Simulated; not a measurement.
# Sn5Se2S3: from a guess to a relaxed structure

Aim: relax a trial structure of Sn5Se2S3 and see where it ends.

Method: DFT PBE, scalar-relativistic, plane waves, PAW.

## (1) The starting structure

It takes space group R-3m (No. 166, trigonal). The conventional cell has a = 4.231 Å, b = 4.231 Å, c = 51.813 Å, α = 90.00°, β = 90.00°, γ = 120.00°. Sn (site symmetry 3m) is surrounded by 3 Se at 2.99 Å and 3 S at 2.99 Å. Around Sn (site symmetry 3m) lie 3 S at 2.99 Å and 3 Se at 2.99 Å. Around Sn (site symmetry -3m) lie 6 S at 2.99 Å. Se (site symmetry 3m) is surrounded by 6 Sn at 2.99 Å. Around S (site symmetry -3m) lie 6 Sn at 2.99 Å. Around S (site symmetry 3m) lie 6 Sn at 2.99 Å.

Structure file:

```
CELL_PARAMETERS angstrom
2.11527 1.22125 17.27109
-2.11527 1.22125 17.27109
0.00000 -2.44250 17.27109
ATOMIC_POSITIONS crystal
Sn 0.20000 0.20000 0.20000
Sn 0.80000 0.80000 0.80000
Sn 0.40000 0.40000 0.40000
Sn 0.00000 0.00000 0.00000
Sn 0.60000 0.60000 0.60000
Se 0.10000 0.10000 0.10000
Se 0.90000 0.90000 0.90000
S 0.50000 0.50000 0.50000
S 0.70000 0.70000 0.70000
S 0.30000 0.30000 0.30000
```

The start is an ordering of an alloy on its end members' structure types: elements ordered on the sites of the SnSe type, S/Se on Se (R-3m, No. 166).

## (2) The guess as it stands, on a coarse mesh

The input, input.yaml:

```yaml
crystal:
  lattice:
    - [2.11526731, 1.22125015, 17.27108524]
    - [-2.11526731, 1.22125015, 17.27108524]
    - [0.0, -2.4425003, 17.27108524]
  atoms:
    - { symbol: Sn, position: [0.2, 0.2, 0.2] }
    - { symbol: Sn, position: [0.8, 0.8, 0.8] }
    - { symbol: Sn, position: [0.4, 0.4, 0.4] }
    - { symbol: Sn, position: [0.0, 0.0, 0.0] }
    - { symbol: Sn, position: [0.6, 0.6, 0.6] }
    - { symbol: Se, position: [0.1, 0.1, 0.1] }
    - { symbol: Se, position: [0.9, 0.9, 0.9] }
    - { symbol: S, position: [0.5, 0.5, 0.5] }
    - { symbol: S, position: [0.7, 0.7, 0.7] }
    - { symbol: S, position: [0.3, 0.3, 0.3] }
basis:
  ecutwfc: 420
kpoints:
  mp_grid: { grid: [6, 6, 6] }
hamiltonian:
  xc: pbe
scf:
  occupations: { method: gaussian, width: 0.1 }
  lower_state_search: "off"
output:
  forces: true
  stress: true
  eigenvalues: true
```

Command:

```sh
$ dft run input.yaml --threads 4 --pin off --max-ram 8192MiB --backend cpu --events-out ev --progress --plain --runs-dir out
```

The program printed, shortened:

```text
[...]
SCF converged after 7 iterations
Free energy (F): -43769.491307 eV
[...]
E sigma→0 (E₀):  -43769.490686 eV
Entropy (-TS):   -0.001241 eV (-0.124 meV/atom)
Fermi energy:    8.378743 eV
[...]
--- Forces (eV/Å), atoms counted from 1 ---
  atom   1  Sn     0.00000000    -0.00000000    -0.51364789
  atom   2  Sn     0.00000000     0.00000000     0.51364789
  atom   3  Sn     0.00000000    -0.00000000    -0.50346802
  atom   4  Sn     0.00000000    -0.00000000     0.00000000
  atom   5  Sn     0.00000000     0.00000000     0.50346802
  atom   6  Se    -0.00000000    -0.00000000    -0.00075532
  atom   7  Se    -0.00000000     0.00000000     0.00075532
  atom   8  S     -0.00000000     0.00000000    -0.00000000
[...]
--- Stress (GPa, compression-positive) ---
       -1.214537       0.000000       0.000000
        0.000000      -1.214537      -0.000000
        0.000000      -0.000000      -1.293881
  P = ⅓ Tr σ = -1.2410 GPa (-12.410 kbar)
--- Band table (eV; the first three rows and the last of 32) ---
[...]
```

It took 37 s on 4 threads of Intel Xeon at 2.50GHz (Skylake/Cascade Lake), shared host; peak memory 1 GiB.

From the probe: pressure -1.2 GPa, largest force 0.51 eV/Å, gap on this mesh 0.20 eV. A guess like this is first relaxed loosely on the coarse mesh.

(Part 1 of 4 ends here.)
